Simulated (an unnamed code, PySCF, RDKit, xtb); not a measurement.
# ZnSiH3ClO: ranking a sample of isomers, part 2 of 2

A sample of isomers of ZnSiH3ClO is drawn. Aim: find which of them has the lowest free energy at 298.15 K, then its properties. The sample is small against all isomers, and the most stable one of this formula need not be in it. One structure proposed beforehand is put among the starts (marked given), to see whether the search confirms or beats it.

xtb, the unnamed code and PySCF; isolated molecules. Earlier steps stand in the parts before.

## Step 14: Density, orbitals and dipole (PBE0/def2-TZVPD)

File input.yaml:

```yaml
basis:
  gaussian:
    orbitals: def2-TZVPD
crystal:
  periodic: [false, false, false]
  atoms:
    - symbol: Cl
      position_ang: [2.058986, -3.277886, -1.203784]
    - symbol: O
      position_ang: [-0.368315, -0.596434, 0.112729]
    - symbol: Si
      position_ang: [-0.564809, 1.020119, 0.340726]
    - symbol: Zn
      position_ang: [0.772963, -1.785763, -0.500186]
    - symbol: H
      position_ang: [-0.494668, 1.774245, -0.954275]
    - symbol: H
      position_ang: [0.493385, 1.584721, 1.241925]
    - symbol: H
      position_ang: [-1.897542, 1.280999, 0.962874]
output:
  forces: true
  orbitals: {seedname: orbitals}
magnetization:
  spin_polarized: false
  initial_magnetization: 0
hamiltonian:
  xc: {name: PBE0}
```

Started as:

```sh
$ dft run input.yaml --threads 2 --pin off --max-ram 5220MiB --events-out events.jsonl --progress --plain --runs-dir runs
```

Output, cut to the lines that bear on the results:

```text
Warning: RAYON_NUM_THREADS=2 ignored (pool sized by the plan → 2); use --threads N
Functional definition: PBE0
  name "PBE0"
[...]
1478 factors; their error is unknown
[...]
mean field -70904.14737343 eV, -2605.6793554161 hartree, gradient 4.4e-5 eV, S^2 0.000000; 0 other end points of the search recorded, 0 dependent functions left out
[...]
reference -70904.14742220 eV, -2605.6793572087 hartree; 36, 36 occupied and 171, 171 virtual orbitals, 1478 factors
[...]
Atom 2 at    -0.564809     1.020119     0.340726 Å, force     0.071016    -0.251843    -0.053648 eV/Å
Atom 3 at     0.772963    -1.785763    -0.500186 Å, force     0.080264    -0.110445    -0.045267 eV/Å
Atom 4 at    -0.494668     1.774245    -0.954275 Å, force    -0.002636    -0.124615     0.120681 eV/Å
Atom 5 at     0.493385     1.584721     1.241925 Å, force    -0.099479    -0.106114    -0.094703 eV/Å
Atom 6 at    -1.897542     1.280999     0.962874 Å, force     0.116881    -0.090542    -0.060476 eV/Å
Dipole moment:    -0.013916     0.052756     0.010724 e Å
```

It took 5.4 s on 2 threads of Intel Xeon 6975P-C (Granite Rapids), shared host; peak memory 0.67 GiB.

## Step 15: Frequencies after a tight-binding relaxation (GFN2-xTB)

File start.xyz:

```xyz
7
c397a
Cl     2.058986    -3.277886    -1.203784
O     -0.368315    -0.596434     0.112729
Si    -0.564809     1.020119     0.340726
Zn     0.772963    -1.785763    -0.500186
H     -0.494668     1.774245    -0.954275
H      0.493385     1.584721     1.241925
H     -1.897542     1.280999     0.962874
```

Started as:

```sh
$ xtb start.xyz --gfn 2 --ohess tight
```

Output, cut to the lines that bear on the results:

```text
[...]
         ::                     SUMMARY                     ::
         :::::::::::::::::::::::::::::::::::::::::::::::::::::
         :: total energy             -12.515130909045 Eh    ::
         :: gradient norm              0.000344246852 Eh/a0 ::
         :: HOMO-LUMO gap              2.853449218558 eV    ::
         ::.................................................::
         :: SCC energy               -12.563614558796 Eh    ::
         :: -> isotropic ES            0.099354926504 Eh    ::
         :: -> anisotropic ES          0.002727664530 Eh    ::
         :: -> anisotropic XC         -0.001750731283 Eh    ::
         :: -> dispersion             -0.004166023307 Eh    ::
         :: repulsion energy           0.048483649751 Eh    ::
         :: add. restraining           0.000000000000 Eh    ::
         :: total charge              -0.000000000000 e     ::
         :::::::::::::::::::::::::::::::::::::::::::::::::::::
[...]
          | TOTAL ENERGY              -12.515130909047 Eh   |
          | TOTAL ENTHALPY            -12.479280518021 Eh   |
          | TOTAL FREE ENERGY         -12.520496028442 Eh   |
          | GRADIENT NORM               0.000344248502 Eh/α |
[...]
```

## Step 16: Electronic excitations (TD-CAM-B3LYP/def2-SVPD)

An in-house driver calls PySCF's response routines at TD-CAM-B3LYP/def2-SVPD; it has no typed input.

Output:

```text
coarse grid: 32768 points
cycle   1  E = -2605.6329908359  dE = -1.817e-01  |g| = 9.602e-01  |ddm| = 3.106e+00
cycle   2  E = -2605.3628528790  dE =  2.701e-01  |g| = 1.564e+00  |ddm| = 2.387e+00
cycle   3  E = -2605.7971218405  dE = -4.343e-01  |g| = 1.443e-01  |ddm| = 1.395e+00
cycle   4  E = -2605.8007894389  dE = -3.668e-03  |g| = 7.050e-02  |ddm| = 2.285e-01
cycle   5  E = -2605.8015073283  dE = -7.179e-04  |g| = 1.298e-02  |ddm| = 6.374e-02
cycle   6  E = -2605.8015462676  dE = -3.894e-05  |g| = 2.339e-03  |ddm| = 1.789e-02
cycle   7  E = -2605.8015482691  dE = -2.002e-06  |g| = 6.046e-04  |ddm| = 5.560e-03
final grid: 64040 points
cycle   8  E = -2605.8015509902  dE = -1.698e-07  |g| = 3.446e-04  |ddm| = 1.676e-03
cycle   9  E = -2605.8015510123  dE = -2.205e-08  |g| = 2.516e-04  |ddm| = 8.716e-04
cycle  10  E = -2605.8015510264  dE = -1.419e-08  |g| = 4.128e-05  |ddm| = 3.048e-04
cycle  11  E = -2605.8015510269  dE = -4.607e-10  |g| = 2.493e-05  |ddm| = 6.487e-05
converged SCF energy = -2605.8015510269

Static polarisability (au): isotropic 64.930, principal 55.055 55.175 84.561

Singlet excitations
state   eV       nm        f      main configurations
  1   5.7596    215.3   0.00049   H->L 0.88
  2   6.0050    206.5   0.01304   H-1->L 0.80, H-2->L 0.11
  3   6.4767    191.4   0.03381   H-3->L 0.90
  4   6.5065    190.6   0.03718   H-2->L 0.82, H-1->L 0.09
  5   7.2764    170.4   0.00624   H->L+1 0.88
  6   7.4323    166.8   0.01262   H->L+2 0.63, H-1->L+1 0.23
  7   7.5455    164.3   0.00077   H-1->L+2 0.81, H-2->L+2 0.11
  8   7.6533    162.0   0.01161   H-1->L+1 0.49, H->L+2 0.17, H-5->L 0.11

Triplet excitations (Tamm-Dancoff, eV): 5.4536 5.6260 6.0969
```

The roots found:

```
excited state  energy (eV)  strength
            1        5.760    0.0005
            2        6.005    0.0130
            3        6.477    0.0338
            4        6.506    0.0372
            5        7.276    0.0062
            6        7.432    0.0126
            7        7.545    0.0008
            8        7.653    0.0116
```

## Step 17: NMR shieldings (GIAO PBE0/pcSseg-1)

An in-house driver calls PySCF's response routines at GIAO PBE0/pcSseg-1; it has no typed input.

Output:

```text
coarse grid: 32768 points
cycle   1  E = -2605.1674504942  dE = -1.491e-01  |g| = 1.327e+00  |ddm| = 2.690e+00
cycle   2  E = -2604.4605552246  dE =  7.069e-01  |g| = 2.654e+00  |ddm| = 2.357e+00
cycle   3  E = -2605.3774048304  dE = -9.168e-01  |g| = 1.991e-01  |ddm| = 1.743e+00
cycle   4  E = -2605.3808942138  dE = -3.489e-03  |g| = 1.906e-01  |ddm| = 2.935e-01
cycle   5  E = -2605.3858335088  dE = -4.939e-03  |g| = 2.790e-02  |ddm| = 1.042e-01
cycle   6  E = -2605.3859958245  dE = -1.623e-04  |g| = 5.685e-03  |ddm| = 2.971e-02
cycle   7  E = -2605.3860002048  dE = -4.380e-06  |g| = 9.673e-04  |ddm| = 4.830e-03
final grid: 64040 points
cycle   8  E = -2605.3860078341  dE = -5.677e-08  |g| = 1.067e-03  |ddm| = 1.940e-03
cycle   9  E = -2605.3860076703  dE =  1.638e-07  |g| = 1.801e-03  |ddm| = 1.887e-03
cycle  10  E = -2605.3860080141  dE = -3.438e-07  |g| = 2.702e-04  |ddm| = 9.062e-04
cycle  11  E = -2605.3860080231  dE = -9.040e-09  |g| = 2.447e-05  |ddm| = 1.962e-04
cycle  12  E = -2605.3860080232  dE = -1.273e-10  |g| = 7.076e-06  |ddm| = 2.690e-05
converged SCF energy = -2605.3860080232

GIAO shielding tensors (ppm)
atom      isotropic    diamagn.    paramagn.     s11        s22        s33       span
  0 Cl    1088.644    1147.327     -58.684   1053.545   1057.504   1154.881    101.336
  1 O      338.555     392.325     -53.770    284.262    345.894    385.508    101.246
  2 Si     385.531     877.260    -491.730    332.215    340.913    483.465    151.250
  3 Zn    1711.449    2522.630    -811.181   1303.542   1308.077   2522.728   1219.186
  4 H       26.021      28.349      -2.327     22.485     24.293     31.286      8.802
  5 H       26.021      28.351      -2.330     22.483     24.295     31.286      8.803
  6 H       26.070      27.888      -1.818     22.768     23.942     31.501      8.732
```

Isotropic shieldings, averaged over atoms that the bond graph makes equivalent (absolute, not shifts):

```
     atoms  shielding (ppm)
       Cl1           1088.6
        O2            338.6
       Si3            385.5
       Zn4           1711.4
H5, H6, H7            26.04
```

## Step 18: The cation at the same geometry (PBE0/def2-TZVPD)

File input.yaml:

```yaml
crystal:
  periodic: [false, false, false]
  atoms:
    - {symbol: Cl, position_ang: [2.058986, -3.277886, -1.203784]}
    - {symbol: O, position_ang: [-0.368315, -0.596434, 0.112729]}
    - {symbol: Si, position_ang: [-0.564809, 1.020119, 0.340726]}
    - {symbol: Zn, position_ang: [0.772963, -1.785763, -0.500186]}
    - {symbol: H, position_ang: [-0.494668, 1.774245, -0.954275]}
    - {symbol: H, position_ang: [0.493385, 1.584721, 1.241925]}
    - {symbol: H, position_ang: [-1.897542, 1.280999, 0.962874]}
basis:
  gaussian:
    orbitals: def2-TZVPD
total_charge: 1
magnetization:
  spin_polarized: true
  initial_magnetization: 1
hamiltonian:
  xc: {name: PBE0}
```

Started as:

```sh
$ dft run input.yaml --threads 2 --pin off --max-ram 5220MiB --events-out events.jsonl --progress --plain --runs-dir runs
```

Output, cut to the lines that bear on the results:

```text
Warning: RAYON_NUM_THREADS=2 ignored (pool sized by the plan → 2); use --threads N
Functional definition: PBE0
  name "PBE0"
[...]
1478 factors; their error is unknown
[...]
mean field -70893.64941368 eV, -2605.2935625113 hartree, gradient 6.9e-6 eV, S^2 0.760877; 5 other end points of the search recorded, 0 dependent functions left out
reference -70893.64946555 eV, -2605.2935644176 hartree; 36, 35 occupied and 171, 172 virtual orbitals, 1478 factors
Total energy: -70893.64946555 eV, -2605.2935644176 hartree
```

Run time: 37 s. Hardware: 2 threads of Intel Xeon 6975P-C (Granite Rapids), shared host; peak memory 1.3 GiB.

Difference from the parent: 10.50 eV.

## Step 19: The anion at the same geometry (PBE0/def2-TZVPD)

File input.yaml:

```yaml
crystal:
  periodic: [false, false, false]
  atoms:
    - symbol: Cl
      position_ang: [2.058986, -3.277886, -1.203784]
    - symbol: O
      position_ang: [-0.368315, -0.596434, 0.112729]
    - symbol: Si
      position_ang: [-0.564809, 1.020119, 0.340726]
    - symbol: Zn
      position_ang: [0.772963, -1.785763, -0.500186]
    - symbol: H
      position_ang: [-0.494668, 1.774245, -0.954275]
    - symbol: H
      position_ang: [0.493385, 1.584721, 1.241925]
    - symbol: H
      position_ang: [-1.897542, 1.280999, 0.962874]
basis:
  gaussian:
    orbitals: def2-TZVPD
magnetization:
  spin_polarized: true
  initial_magnetization: 1
hamiltonian:
  xc: pbe0
total_charge: -1
scf:
  lower_state_search: off
```

Started as:

```sh
$ dft run input.yaml --threads 2 --pin off --max-ram 5220MiB --events-out events.jsonl --progress --plain --runs-dir runs
```

Output, cut to the lines that bear on the results:

```text
Warning: RAYON_NUM_THREADS=2 ignored (pool sized by the plan → 2); use --threads N
Functional definition: PBE0
  name "PBE0"
[...]
1478 factors; their error is unknown
[...]
mean field -70904.34629852 eV, -2605.6866657786 hartree, gradient 8.9e-6 eV, S^2 0.751278; 0 other end points of the search recorded, 0 dependent functions left out
reference -70904.34636570 eV, -2605.6866682474 hartree; 37, 36 occupied and 170, 171 virtual orbitals, 1478 factors
Total energy: -70904.34636570 eV, -2605.6866682474 hartree
Checks for a lower state left out: stability, starts, cluster_reference, orbital_swaps, neighbouring_geometries, increment
```

Wall time 6.3 s (2 threads of Intel Xeon 6975P-C (Granite Rapids), shared host); peak memory 0.77 GiB.

Parent less the species with the added electron: 0.20 eV.

## Step 20: The triplet at the same geometry (PBE0/def2-TZVPD)

File input.yaml:

```yaml
crystal:
  periodic: [false, false, false]
  atoms:
    - {symbol: Cl, position_ang: [2.058986, -3.277886, -1.203784]}
    - {symbol: O, position_ang: [-0.368315, -0.596434, 0.112729]}
    - {symbol: Si, position_ang: [-0.564809, 1.020119, 0.340726]}
    - {symbol: Zn, position_ang: [0.772963, -1.785763, -0.500186]}
    - {symbol: H, position_ang: [-0.494668, 1.774245, -0.954275]}
    - {symbol: H, position_ang: [0.493385, 1.584721, 1.241925]}
    - {symbol: H, position_ang: [-1.897542, 1.280999, 0.962874]}
basis:
  gaussian: {orbitals: def2-TZVPD}
magnetization: {spin_polarized: true, initial_magnetization: 2}
hamiltonian: {xc: pbe0}
```

Started as:

```sh
$ dft run input.yaml --threads 2 --pin off --max-ram 5220MiB --events-out events.jsonl --progress --plain --runs-dir runs
```

Output, cut to the lines that bear on the results:

```text
Warning: RAYON_NUM_THREADS=2 ignored (pool sized by the plan → 2); use --threads N
Functional definition: PBE0
  name "PBE0"
[...]
1478 factors; their error is unknown
[...]
mean field -70898.82295627 eV, -2605.4836866947 hartree, gradient 4.2e-6 eV, S^2 2.008991; 7 other end points of the search recorded, 0 dependent functions left out
reference -70898.82300307 eV, -2605.4836884144 hartree; 37, 35 occupied and 170, 172 virtual orbitals, 1478 factors
Total energy: -70898.82300307 eV, -2605.4836884144 hartree
```

Wall time 41 s (2 threads of Intel Xeon 6975P-C (Granite Rapids), shared host); peak memory 1.3 GiB.

It lies 5.32 eV above the singlet.

## Step 21: What came out

The summary covers parts 1 to 2.

```
                                                   quantity                                                                  value
                                     lowest structure found                                         [SiH3][O][Zn][Cl], singlet, Cs
                                              next finalist                  [SiH3][O][Zn][Cl], triplet, 88.1 kcal/mol higher in G
                  share at equilibrium, among the finalists                                                                100.0 %
                                                     funnel  9 starts, 3 minima at GFN2-xTB, 4 screening runs, 3 relaxed, 2 ranked
harmonic wavenumbers, lowest and highest (PBE0-D4/def2-SVP)                                                       35 and 2236 cm⁻¹
                        rotational constants, same geometry                                           1.228, 0.03303, 0.03253 cm⁻¹
                            dipole moment (PBE0/def2-TZVPD)                                                                 0.27 D
                              HOMO energy (PBE0/def2-TZVPD)                                                               -8.55 eV
                              LUMO energy (PBE0/def2-TZVPD)                                                               -1.71 eV
                            HOMO–LUMO gap (PBE0/def2-TZVPD)                                                                6.84 eV
                 lowest excitation (TD-CAM-B3LYP/def2-SVPD)                                                    5.76 eV (f = 0.000)
               strongest of the states computed, same level                                                    6.51 eV (f = 0.037)
        lowest triplet excitation, same level, Tamm-Dancoff                                                                5.45 eV
                                 vertical ionisation energy                                                               10.50 eV
                                 vertical electron affinity                                                                0.20 eV
                              vertical triplet less singlet                                                               +5.32 eV
```

In words: The search ends on `[SiH3][O][Zn][Cl]`. The margin of 88.1 kcal/mol over the next finalist is beyond the usual error of the last level; it says nothing of structures that weren't ranked. r2SCAN-D4/def2-SVP, PBE0-D4/def2-SVP, HF/def2-SVP and MP2/def2-SVP already put its bonding pattern lowest among the structures in one piece; HF/STO-3G favours the triplet [SiH3][O][Zn][Cl]. The structure proposed beforehand is the winner. Lowest found is not proven lowest: the search is finite, and each finalist counts with one conformer. Only 1 drawn pattern was tried, so whole families of isomers are missing, and the result ranks this sample alone. The lowest isomer need not be the one that is made and kept in a bottle, which depends on barriers.
